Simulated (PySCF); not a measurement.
**Ge⁺, Ge²⁺: excitation energies in x2c-TZVPPall plus 1 even-tempered diffuse shell per l**

Wanted: the excitation energy of germanium, up a ladder of methods.

Program: PySCF 2.14.0. Level of theory: unrestricted determinants in a Gaussian basis, no spin-orbit coupling in the energies. These are calculated values, not measurements, unless marked.

**1. Starting point**

```
Element                                   : germanium (Z = 32)
Basis                                     : x2c-TZVPPall with one added diffuse shell each of s, p, d type (7s6p5d1f, 57 functions)
Hamiltonian                               : the spin-free X2C one-electron Hamiltonian (Gaussian nucleus)
State 1                                   : Ge⁺: [Ar] 3d10 4s2 4d1, 2D determinant (an excited configuration)
State 2                                   : Ge²⁺: [Ar] 3d10 4s1 5s1, high-spin 3S determinant (an excited configuration)
State 3                                   : Ge²⁺: [Ar] 3d9 4s2 4p1, one real determinant (an excited configuration)
Needed too, but not shown                 : Ge⁺ [Ar] 3d10 4s2 4p1 (2P), Ge²⁺ [Ar] 3d10 4s2 (1S)
Methods                                   : UHF, LDA, PBE, PBE0, r2SCAN, r2SCAN0, BLYP, PBEsol, B3LYP, MP2
Core shells frozen in the correlated runs : valence: [Ar] 3d10; valence and next inner shell: [Ne] (for Ge⁺)
```

The outer shells:

Ge+ [Ar] 3d10 4s2 4d1
```
[Ar] core
3d [↑↓][↑↓][↑↓][↑↓][↑↓]
4s [↑↓]
4d [↑ ][  ][  ][  ][  ]
```

Ge2+ [Ar] 3d10 4s1 5s1
```
[Ar] core
3d [↑↓][↑↓][↑↓][↑↓][↑↓]
4s [↑ ]
5s [↑ ]
```

Ge2+ [Ar] 3d9 4s2 4p1
```
[Ar] core
3d [↑↓][↑↓][↑↓][↑↓][↑ ]
4s [↑↓]
4p [↑ ][  ][  ]
```

One driver process ran all states and methods and kept the integrals in memory. Each run is shown as a PySCF script that sums up its settings (the driver passes frozen orbitals as a list and adds second-order terms of double hybrids); the logs are those of the runs themselves. The driver starts from symmetry-adapted Hartree-Fock orbitals, holds the occupation by maximum overlap and uses a logarithmic radial grid for functionals, so a plain start would take other cycles.

The integrals over 57 functions and the set-up took 0.41 s of CPU time.

**2. Ge⁺ [Ar] 3d10 4s2 4d1**

#### UHF

Input file input.py:

```python
from pyscf import gto, scf, dft, mp, cc
import basis_set_exchange as bse
mol = gto.M(atom="Ge 0 0 0", charge=1, spin=1, symmetry="D2h",
            basis=gto.basis.parse(bse.get_basis("x2c-TZVPPall", elements=["Ge"], fmt="nwchem", augment_diffuse=1)),
            nucmod="G")
mf = scf.UHF(mol).sfx2c1e()
mf.irrep_nelec = {'Ag': (6, 6), 'B1g': (2, 1), 'B2g': (1, 1), 'B3g': (1, 1), 'B1u': (2, 2), 'B2u': (2, 2), 'B3u': (2, 2)}
mf.kernel()
```

The log of the run:

```text
damping factor = 0
level_shift factor = 0
DIIS = <class 'pyscf.scf.diis.CDIIS'>
diis_start_cycle = 1
diis_space = 10
diis_damp = 0
SCF conv_tol = 1e-09
SCF conv_tol_grad = None
number electrons alpha = 16  beta = 15
cycle= 1 E= -2096.44718074015  delta_E= -0.000125  |g|= 0.00288  |ddm|= 0.013
cycle= 2 E= -2096.44719020388  delta_E= -9.46e-06  |g|= 0.000898  |ddm|= 0.00341
cycle= 3 E= -2096.44719125684  delta_E= -1.05e-06  |g|= 0.000104  |ddm|= 0.0016
cycle= 4 E= -2096.44719127448  delta_E= -1.76e-08  |g|= 2.7e-05  |ddm|= 0.000324
cycle= 5 E= -2096.44719127522  delta_E= -7.4e-10  |g|= 1.08e-05  |ddm|= 6.45e-05
converged SCF energy = -2096.44719127522  <S^2> = 0.7502747  2S+1 = 2.0002747
```

CPU time 2.4 s on a shared host, the integrals not counted.

The occupied shells:

```
shell  electrons  mean orbital energy (eV)  spread (eV)  rms radius (bohr)
 1s β          1                  -11193.3            0             0.0542
 1s α          1                  -11193.3            0             0.0542
 2s α          1                   -1467.7            0              0.227
 2s β          1                   -1467.7            0              0.227
 2p α          3                   -1279.6        0.002              0.203
 2p β          3                   -1279.6        0.021              0.203
 3s α          1                   -215.12            0              0.667
 3s β          1                   -215.11            0              0.667
 3p α          3                   -155.30        0.024              0.701
 3p β          3                   -155.28        0.060              0.701
 3d α          5                   -57.117        0.137              0.810
 3d β          5                   -57.078        0.070              0.810
 4s α          1                   -26.300            0               2.16
 4s β          1                   -26.122            0               2.16
 4d α          1                    -6.255            0               5.08
```

⟨S²⟩ = 0.750, ⟨L²⟩ = 6.00.

Spin-orbit constants on these orbitals (cm⁻¹; bare nucleus, screened nucleus, mean field): 4d 28.93, 19.89, 16.58. To first order in LS coupling the lowest level has J = 3/2 and lies 0.00308 eV below the centre of the term.

#### LDA

input.py differs from the last one in:

```diff
@@ -5,3 +5,3 @@
             nucmod="G")
-mf = scf.UHF(mol).sfx2c1e()
+mf = dft.UKS(mol, xc="LDA,VWN").sfx2c1e()
 mf.irrep_nelec = {'Ag': (6, 6), 'B1g': (2, 1), 'B2g': (1, 1), 'B3g': (1, 1), 'B1u': (2, 2), 'B2u': (2, 2), 'B3u': (2, 2)}
```

The log of the run:

```text
damping factor = 0
level_shift factor = 0
DIIS = <class 'pyscf.scf.diis.CDIIS'>
diis_start_cycle = 1
diis_space = 10
diis_damp = 0
SCF conv_tol = 1e-09
SCF conv_tol_grad = None
number electrons alpha = 16  beta = 15
XC functionals = LDA,VWN
    P. A. M. Dirac.,  Math. Proc. Cambridge Philos. Soc. 26, 376 (1930)
    F. Bloch.,  Z. Phys. 57, 545 (1929)
    S. H. Vosko, L. Wilk, and M. Nusair.,  Can. J. Phys. 58, 1200 (1980)
cycle= 1 E= -2094.80252833745  delta_E= -0.0116  |g|= 0.275  |ddm|= 0.309
cycle= 2 E= -2094.79712722165  delta_E= 0.0054  |g|= 0.342  |ddm|= 0.192
cycle= 3 E= -2094.8112348201  delta_E= -0.0141  |g|= 0.00436  |ddm|= 0.12
cycle= 4 E= -2094.8112391383  delta_E= -4.32e-06  |g|= 0.00016  |ddm|= 0.00583
cycle= 5 E= -2094.81123914549  delta_E= -7.19e-09  |g|= 8.69e-06  |ddm|= 0.000228
cycle= 6 E= -2094.81123914551  delta_E= -1.96e-11  |g|= 2.32e-07  |ddm|= 1.51e-05
converged SCF energy = -2094.81123914551  <S^2> = 0.75017023  2S+1 = 2.0001702
```

It used 0.5 s of CPU time after the integrals (shared host).

#### PBE

input.py differs from the last one in:

```diff
@@ -5,3 +5,3 @@
             nucmod="G")
-mf = dft.UKS(mol, xc="LDA,VWN").sfx2c1e()
+mf = dft.UKS(mol, xc="PBE").sfx2c1e()
 mf.irrep_nelec = {'Ag': (6, 6), 'B1g': (2, 1), 'B2g': (1, 1), 'B3g': (1, 1), 'B1u': (2, 2), 'B2u': (2, 2), 'B3u': (2, 2)}
```

The log of the run:

```text
damping factor = 0
level_shift factor = 0
DIIS = <class 'pyscf.scf.diis.CDIIS'>
diis_start_cycle = 1
diis_space = 10
diis_damp = 0
SCF conv_tol = 1e-09
SCF conv_tol_grad = None
number electrons alpha = 16  beta = 15
XC functionals = PBE
    J. P. Perdew, K. Burke, and M. Ernzerhof.,  Phys. Rev. Lett. 77, 3865 (1996)
    J. P. Perdew, K. Burke, and M. Ernzerhof.,  Phys. Rev. Lett. 78, 1396 (1997)
    J. P. Perdew, K. Burke, and M. Ernzerhof.,  Phys. Rev. Lett. 77, 3865 (1996)
    J. P. Perdew, K. Burke, and M. Ernzerhof.,  Phys. Rev. Lett. 78, 1396 (1997)
cycle= 1 E= -2097.81748794578  delta_E= -0.0101  |g|= 0.224  |ddm|= 0.269
cycle= 2 E= -2097.81399454686  delta_E= 0.00349  |g|= 0.278  |ddm|= 0.159
cycle= 3 E= -2097.82337302859  delta_E= -0.00938  |g|= 0.00273  |ddm|= 0.0985
cycle= 4 E= -2097.82337487049  delta_E= -1.84e-06  |g|= 0.000254  |ddm|= 0.00393
cycle= 5 E= -2097.82337489436  delta_E= -2.39e-08  |g|= 1.47e-05  |ddm|= 0.000559
cycle= 6 E= -2097.82337489466  delta_E= -3.02e-10  |g|= 1.87e-06  |ddm|= 8.5e-05
converged SCF energy = -2097.82337489466  <S^2> = 0.75023568  2S+1 = 2.0002357
```

CPU time 0.91 s on a shared host, the integrals not counted.

#### PBE0

input.py differs from the last one in:

```diff
@@ -5,3 +5,3 @@
             nucmod="G")
-mf = dft.UKS(mol, xc="PBE").sfx2c1e()
+mf = dft.UKS(mol, xc="PBE0").sfx2c1e()
 mf.irrep_nelec = {'Ag': (6, 6), 'B1g': (2, 1), 'B2g': (1, 1), 'B3g': (1, 1), 'B1u': (2, 2), 'B2u': (2, 2), 'B3u': (2, 2)}
```

The log of the run:

```text
damping factor = 0
level_shift factor = 0
DIIS = <class 'pyscf.scf.diis.CDIIS'>
diis_start_cycle = 1
diis_space = 10
diis_damp = 0
SCF conv_tol = 1e-09
SCF conv_tol_grad = None
number electrons alpha = 16  beta = 15
XC functionals = PBE0
    C. Adamo and V. Barone.,  J. Chem. Phys. 110, 6158 (1999)
    M. Ernzerhof and G. E. Scuseria.,  J. Chem. Phys. 110, 5029 (1999)
cycle= 1 E= -2097.84074489623  delta_E= -0.00698  |g|= 0.127  |ddm|= 0.192
cycle= 2 E= -2097.84052331823  delta_E= 0.000222  |g|= 0.132  |ddm|= 0.0949
cycle= 3 E= -2097.8426032093  delta_E= -0.00208  |g|= 0.00238  |ddm|= 0.0474
cycle= 4 E= -2097.84260533327  delta_E= -2.12e-06  |g|= 0.000258  |ddm|= 0.00451
cycle= 5 E= -2097.84260543119  delta_E= -9.79e-08  |g|= 1.34e-05  |ddm|= 0.00141
cycle= 6 E= -2097.84260543168  delta_E= -4.91e-10  |g|= 1.05e-06  |ddm|= 9.99e-05
converged SCF energy = -2097.84260543168  <S^2> = 0.75020234  2S+1 = 2.0002023
```

It used 1 s of CPU time after the integrals (shared host).

#### r2SCAN

input.py differs from the last one in:

```diff
@@ -5,3 +5,3 @@
             nucmod="G")
-mf = dft.UKS(mol, xc="PBE0").sfx2c1e()
+mf = dft.UKS(mol, xc="R2SCAN").sfx2c1e()
 mf.irrep_nelec = {'Ag': (6, 6), 'B1g': (2, 1), 'B2g': (1, 1), 'B3g': (1, 1), 'B1u': (2, 2), 'B2u': (2, 2), 'B3u': (2, 2)}
```

The log of the run:

```text
damping factor = 0
level_shift factor = 0
DIIS = <class 'pyscf.scf.diis.CDIIS'>
diis_start_cycle = 1
diis_space = 10
diis_damp = 0
SCF conv_tol = 1e-09
SCF conv_tol_grad = None
number electrons alpha = 16  beta = 15
XC functionals = R2SCAN
    J. W. Furness, A. D. Kaplan, J. Ning, J. P. Perdew, and J. Sun.,  J. Phys. Chem. Lett. 11, 8208-8215 (2020)
    J. W. Furness, A. D. Kaplan, J. Ning, J. P. Perdew, and J. Sun.,  J. Phys. Chem. Lett. 11, 9248-9248 (2020)
    J. W. Furness, A. D. Kaplan, J. Ning, J. P. Perdew, and J. Sun.,  J. Phys. Chem. Lett. 11, 8208-8215 (2020)
    J. W. Furness, A. D. Kaplan, J. Ning, J. P. Perdew, and J. Sun.,  J. Phys. Chem. Lett. 11, 9248-9248 (2020)
cycle= 1 E= -2098.06940444833  delta_E= -0.0101  |g|= 0.148  |ddm|= 0.228
cycle= 2 E= -2098.06838381218  delta_E= 0.00102  |g|= 0.172  |ddm|= 0.109
cycle= 3 E= -2098.07199252957  delta_E= -0.00361  |g|= 0.00192  |ddm|= 0.0606
cycle= 4 E= -2098.07199370555  delta_E= -1.18e-06  |g|= 0.000331  |ddm|= 0.00301
cycle= 5 E= -2098.07199374921  delta_E= -4.37e-08  |g|= 1.16e-05  |ddm|= 0.000768
cycle= 6 E= -2098.07199374935  delta_E= -1.41e-10  |g|= 1.5e-06  |ddm|= 3.63e-05
converged SCF energy = -2098.07199374935  <S^2> = 0.75048795  2S+1 = 2.0004879
```

CPU time 2 s on a shared host, the integrals not counted.

#### r2SCAN0

input.py differs from the last one in:

```diff
@@ -5,3 +5,3 @@
             nucmod="G")
-mf = dft.UKS(mol, xc="R2SCAN").sfx2c1e()
+mf = dft.UKS(mol, xc="HYB_MGGA_XC_R2SCAN0").sfx2c1e()
 mf.irrep_nelec = {'Ag': (6, 6), 'B1g': (2, 1), 'B2g': (1, 1), 'B3g': (1, 1), 'B1u': (2, 2), 'B2u': (2, 2), 'B3u': (2, 2)}
```

The log of the run:

```text
damping factor = 0
level_shift factor = 0
DIIS = <class 'pyscf.scf.diis.CDIIS'>
diis_start_cycle = 1
diis_space = 10
diis_damp = 0
SCF conv_tol = 1e-09
SCF conv_tol_grad = None
number electrons alpha = 16  beta = 15
XC functionals = HYB_MGGA_XC_R2SCAN0
    M. Bursch, H. Neugebauer, S. Ehlert, and S. Grimme.,  J. Chem. Phys. 156, 134105 (2022)
cycle= 1 E= -2098.03548551702  delta_E= -0.00654  |g|= 0.087  |ddm|= 0.171
cycle= 2 E= -2098.03551591281  delta_E= -3.04e-05  |g|= 0.0852  |ddm|= 0.0698
cycle= 3 E= -2098.03638887738  delta_E= -0.000873  |g|= 0.00215  |ddm|= 0.0307
cycle= 4 E= -2098.03639111306  delta_E= -2.24e-06  |g|= 0.000254  |ddm|= 0.00471
cycle= 5 E= -2098.03639119925  delta_E= -8.62e-08  |g|= 2.13e-05  |ddm|= 0.00124
cycle= 6 E= -2098.03639119951  delta_E= -2.6e-10  |g|= 1.24e-06  |ddm|= 5.36e-05
converged SCF energy = -2098.03639119951  <S^2> = 0.75030513  2S+1 = 2.0003051
```

CPU time 1.9 s on a shared host, the integrals not counted.

#### BLYP

input.py differs from the last one in:

```diff
@@ -5,3 +5,3 @@
             nucmod="G")
-mf = dft.UKS(mol, xc="HYB_MGGA_XC_R2SCAN0").sfx2c1e()
+mf = dft.UKS(mol, xc="BLYP").sfx2c1e()
 mf.irrep_nelec = {'Ag': (6, 6), 'B1g': (2, 1), 'B2g': (1, 1), 'B3g': (1, 1), 'B1u': (2, 2), 'B2u': (2, 2), 'B3u': (2, 2)}
```

The log of the run:

```text
damping factor = 0
level_shift factor = 0
DIIS = <class 'pyscf.scf.diis.CDIIS'>
diis_start_cycle = 1
diis_space = 10
diis_damp = 0
SCF conv_tol = 1e-09
SCF conv_tol_grad = None
number electrons alpha = 16  beta = 15
XC functionals = BLYP
    A. D. Becke.,  Phys. Rev. A 38, 3098 (1988)
    C. Lee, W. Yang, and R. G. Parr.,  Phys. Rev. B 37, 785 (1988)
    B. Miehlich, A. Savin, H. Stoll, and H. Preuss.,  Chem. Phys. Lett. 157, 200 (1989)
cycle= 1 E= -2098.21849286157  delta_E= -0.0104  |g|= 0.245  |ddm|= 0.284
cycle= 2 E= -2098.21410267761  delta_E= 0.00439  |g|= 0.307  |ddm|= 0.172
cycle= 3 E= -2098.22552988684  delta_E= -0.0114  |g|= 0.00273  |ddm|= 0.107
cycle= 4 E= -2098.22553193928  delta_E= -2.05e-06  |g|= 0.000238  |ddm|= 0.00471
cycle= 5 E= -2098.22553195304  delta_E= -1.38e-08  |g|= 9.43e-06  |ddm|= 0.000316
cycle= 6 E= -2098.22553195312  delta_E= -7.73e-11  |g|= 1.68e-06  |ddm|= 3.67e-05
converged SCF energy = -2098.22553195312  <S^2> = 0.75014099  2S+1 = 2.000141
```

CPU time 0.93 s on a shared host, the integrals not counted.

#### PBEsol

input.py differs from the last one in:

```diff
@@ -5,3 +5,3 @@
             nucmod="G")
-mf = dft.UKS(mol, xc="BLYP").sfx2c1e()
+mf = dft.UKS(mol, xc="PBEsol").sfx2c1e()
 mf.irrep_nelec = {'Ag': (6, 6), 'B1g': (2, 1), 'B2g': (1, 1), 'B3g': (1, 1), 'B1u': (2, 2), 'B2u': (2, 2), 'B3u': (2, 2)}
```

The log of the run:

```text
damping factor = 0
level_shift factor = 0
DIIS = <class 'pyscf.scf.diis.CDIIS'>
diis_start_cycle = 1
diis_space = 10
diis_damp = 0
SCF conv_tol = 1e-09
SCF conv_tol_grad = None
number electrons alpha = 16  beta = 15
XC functionals = PBEsol
    J. P. Perdew, A. Ruzsinszky, G. I. Csonka, O. A. Vydrov, G. E. Scuseria, L. A. Constantin, X. Zhou, and K. Burke.,  Phys. Rev. Lett. 100, 136406 (2008)
    J. P. Perdew, A. Ruzsinszky, G. I. Csonka, O. A. Vydrov, G. E. Scuseria, L. A. Constantin, X. Zhou, and K. Burke.,  Phys. Rev. Lett. 100, 136406 (2008)
cycle= 1 E= -2096.24668084855  delta_E= -0.0104  |g|= 0.247  |ddm|= 0.279
cycle= 2 E= -2096.24241965153  delta_E= 0.00426  |g|= 0.306  |ddm|= 0.177
cycle= 3 E= -2096.25379273766  delta_E= -0.0114  |g|= 0.00337  |ddm|= 0.109
cycle= 4 E= -2096.2537951481  delta_E= -2.41e-06  |g|= 0.000205  |ddm|= 0.00405
cycle= 5 E= -2096.25379516323  delta_E= -1.51e-08  |g|= 1.25e-05  |ddm|= 0.000425
cycle= 6 E= -2096.25379516344  delta_E= -2.05e-10  |g|= 1.57e-06  |ddm|= 6.87e-05
converged SCF energy = -2096.25379516344  <S^2> = 0.75025609  2S+1 = 2.0002561
```

CPU time 0.94 s on a shared host, the integrals not counted.

#### B3LYP

input.py differs from the last one in:

```diff
@@ -5,3 +5,3 @@
             nucmod="G")
-mf = dft.UKS(mol, xc="PBEsol").sfx2c1e()
+mf = dft.UKS(mol, xc="B3LYP").sfx2c1e()
 mf.irrep_nelec = {'Ag': (6, 6), 'B1g': (2, 1), 'B2g': (1, 1), 'B3g': (1, 1), 'B1u': (2, 2), 'B2u': (2, 2), 'B3u': (2, 2)}
```

The log of the run:

```text
damping factor = 0
level_shift factor = 0
DIIS = <class 'pyscf.scf.diis.CDIIS'>
diis_start_cycle = 1
diis_space = 10
diis_damp = 0
SCF conv_tol = 1e-09
SCF conv_tol_grad = None
number electrons alpha = 16  beta = 15
XC functionals = B3LYP
    P. J. Stephens, F. J. Devlin, C. F. Chabalowski, and M. J. Frisch.,  J. Phys. Chem. 98, 11623 (1994)
cycle= 1 E= -2098.15716742733  delta_E= -0.00838  |g|= 0.16  |ddm|= 0.223
cycle= 2 E= -2098.15646044972  delta_E= 0.000707  |g|= 0.174  |ddm|= 0.114
cycle= 3 E= -2098.16006131951  delta_E= -0.0036  |g|= 0.00252  |ddm|= 0.0612
cycle= 4 E= -2098.16006254434  delta_E= -1.22e-06  |g|= 0.000159  |ddm|= 0.00252
cycle= 5 E= -2098.16006256876  delta_E= -2.44e-08  |g|= 1.83e-05  |ddm|= 0.000643
cycle= 6 E= -2098.160062569  delta_E= -2.41e-10  |g|= 5.92e-07  |ddm|= 6.83e-05
converged SCF energy = -2098.160062569  <S^2> = 0.75011526  2S+1 = 2.0001153
```

CPU time 1.1 s on a shared host, the integrals not counted.

**3. Ge⁺ [Ar] 3d10 4s2 4d1, continued**

#### MP2 (valence)

input.py, as its differences from that of step 2:

```diff
@@ -5,4 +5,5 @@
             nucmod="G")
-mf = dft.UKS(mol, xc="B3LYP").sfx2c1e()
+mf = scf.UHF(mol).sfx2c1e()
 mf.irrep_nelec = {'Ag': (6, 6), 'B1g': (2, 1), 'B2g': (1, 1), 'B3g': (1, 1), 'B1u': (2, 2), 'B2u': (2, 2), 'B3u': (2, 2)}
 mf.kernel()
+mp.UMP2(mf, frozen=14).kernel()
```

The driver printed no log here.

CPU time 0.05 s on a shared host, the integrals not counted.

With 3 electrons correlated, the MP2 correlation energy is -0.03807 hartree (-0.00251 same spin, -0.03556 opposite spin); the SCS form gives -0.04350. Largest pairs of shells: 4s-4s -0.0278, 4s-4d -0.0103, 4d-4d 0.0000.

#### MP2 (valence and next inner shell)

input.py differs from the last one in:

```diff
@@ -8,2 +8,2 @@
 mf.kernel()
-mp.UMP2(mf, frozen=14).kernel()
+mp.UMP2(mf, frozen=5).kernel()
```

The driver printed no log here.

It used 0.1 s of CPU time after the integrals (shared host).

With 21 electrons correlated, the MP2 correlation energy is -0.31033 hartree (-0.09604 same spin, -0.21430 opposite spin); the SCS form gives -0.28917. Largest pairs of shells: 3d-3d -0.1068, 3p-3d -0.0855, 4s-4s -0.0278, 3p-3p -0.0220, 3d-4s -0.0209.

Radial density 4πr²ρ of Ge⁺ at UHF:

```
r (bohr)  density  spin density
0.000739    0.248         0.000
 0.00124    0.616         0.000
 0.00209     1.52         0.000
 0.00352     3.64         0.000
 0.00591     8.22         0.000
 0.00995     16.8         0.000
  0.0167     29.3         0.000
  0.0281     38.9         0.000
  0.0473     35.8         0.000
  0.0796     32.4         0.000
   0.134     45.0         0.000
   0.225     33.1         0.005
   0.379     24.2         0.013
   0.637     26.0         0.010
    1.07     7.60        -0.006
    1.80     1.80         0.034
    3.03    0.507         0.181
    5.10    0.217         0.210
    8.58   0.0261         0.026
```

[end of part 1 of 3]
